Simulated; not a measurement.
# Mg3I: one candidate structure

Where does Mg3I go from the start given, A15 type (Pm-3n, No. 223)?

Computed with an electronic-structure code (DFT PBE, scalar-relativistic, plane waves, PAW, unless a step's input says otherwise).

## 1. The structure to begin with

The structure is cubic, space group Pm-3n (No. 223). The conventional cell has a = 5.888 Å, b = 5.888 Å, c = 5.888 Å, α = 90.00°, β = 90.00°, γ = 90.00°. Mg (site symmetry -4m2) is surrounded by 2 Mg at 2.94 Å and 4 I at 3.29 Å. Around I (site symmetry m-3) lie 12 Mg at 3.29 Å.

Structure file:

```cif
data_structure
_symmetry_space_group_name_H-M 'P 1'
_symmetry_Int_Tables_number 1
_cell_length_a 5.8875
_cell_length_b 5.8875
_cell_length_c 5.8875
_cell_angle_alpha 90.000
_cell_angle_beta 90.000
_cell_angle_gamma 90.000
_cell_volume 204.08
loop_
_atom_site_label
_atom_site_type_symbol
_atom_site_fract_x
_atom_site_fract_y
_atom_site_fract_z
_atom_site_occupancy
Mg1 Mg 0.00000 0.50000 0.25000 1
Mg2 Mg 0.00000 0.50000 0.75000 1
Mg3 Mg 0.25000 0.00000 0.50000 1
Mg4 Mg 0.75000 0.00000 0.50000 1
Mg5 Mg 0.50000 0.75000 0.00000 1
Mg6 Mg 0.50000 0.25000 0.00000 1
I1 I 0.00000 0.00000 0.00000 1
I2 I 0.50000 0.50000 0.50000 1
```

## 2. Probe: one point at the start

input.yaml

```yaml
crystal:
  lattice:
    - [5.887549075, 0.0, 0.0]
    - [0.0, 5.887549075, 0.0]
    - [0.0, 0.0, 5.887549075]
  atoms:
    - { symbol: Mg, position: [0.0, 0.5, 0.25] }
    - { symbol: Mg, position: [0.0, 0.5, 0.75] }
    - { symbol: Mg, position: [0.25, 0.0, 0.5] }
    - { symbol: Mg, position: [0.75, 0.0, 0.5] }
    - { symbol: Mg, position: [0.5, 0.75, 0.0] }
    - { symbol: Mg, position: [0.5, 0.25, 0.0] }
    - { symbol: I, position: [0.0, 0.0, 0.0] }
    - { symbol: I, position: [0.5, 0.5, 0.5] }
basis:
  ecutwfc: 420
kpoints:
  mp_grid: { grid: [4, 4, 4] }
hamiltonian:
  xc: pbe
scf:
  occupations: { method: gaussian, width: 0.1 }
  lower_state_search: "off"
output:
  forces: true
  stress: true
  eigenvalues: true
```

Command:

```bash
dft run input.yaml --threads 1 --pin off --max-ram 2560MiB --backend cpu --events-out ev --progress --plain --runs-dir out
```

The program printed, shortened:

```text
Warning: RAYON_NUM_THREADS=1 ignored (pool sized by the plan → 1); use --threads N
[...]
Pseudopotentials: kind: paw
Pseudopotential: Mg, paw, valence charge 10, recommended cutoff 420 eV (normal), Mg.paw
Pseudopotential: I, paw, valence charge 17, recommended cutoff 420 eV (normal), I.paw
Functional definition: PBE
[...]
Crystal: 8 atoms, lattice volume = 204.081 Å³
Basis set: ecut = 420 eV, 3911 PW (Γ), exchange–correlation on 80×80×80 points (8 copies of the dense FFT grid, shifted against one another)
Bands: 57, of which v1, the nominal top of the filled ones, is band 47 counted from 1 (46 counted from 0)
Symmetry: 48 space group operations
Space group: Pm-3n (ITA 223), of the structure as read, at distance tolerance 5.9e-5 Å
[...]
Entropy (-TS):   -0.021292 eV (-2.662 meV/atom)
Fermi energy:    7.257923 eV
[...]
--- Forces (eV/Å), atoms counted from 1 ---
  atom   1  Mg    -0.00000000     0.00000000     0.00000000
  atom   2  Mg    -0.00000000     0.00000000     0.00000000
  atom   3  Mg     0.00000000    -0.00000000     0.00000000
  atom   4  Mg     0.00000000     0.00000000     0.00000000
  atom   5  Mg     0.00000000     0.00000000     0.00000000
  atom   6  Mg    -0.00000000    -0.00000000     0.00000000
  atom   7  I      0.00000000    -0.00000000    -0.00000000
  atom   8  I      0.00000000    -0.00000000     0.00000000
[...]
--- Stress (GPa, compression-positive) ---
        2.503224      -0.000000       0.000000
       -0.000000       2.503224       0.000000
        0.000000       0.000000       2.503224
  P = ⅓ Tr σ = 2.5032 GPa (25.032 kbar)
--- Band table (eV; the first three rows and the last of 10) ---
[...]
```

It took 9.6 s on 1 thread of Intel Xeon Platinum 8259CL at 2.50GHz (Skylake/Cascade Lake), shared host; peak memory 0.49 GiB.

Read-out: pressure 2.5 GPa, largest force 0.00 eV/Å, gap on this mesh none (metal). The gap decides the next run's mesh: 6×6×6 points.

[end of part 1 of 3]
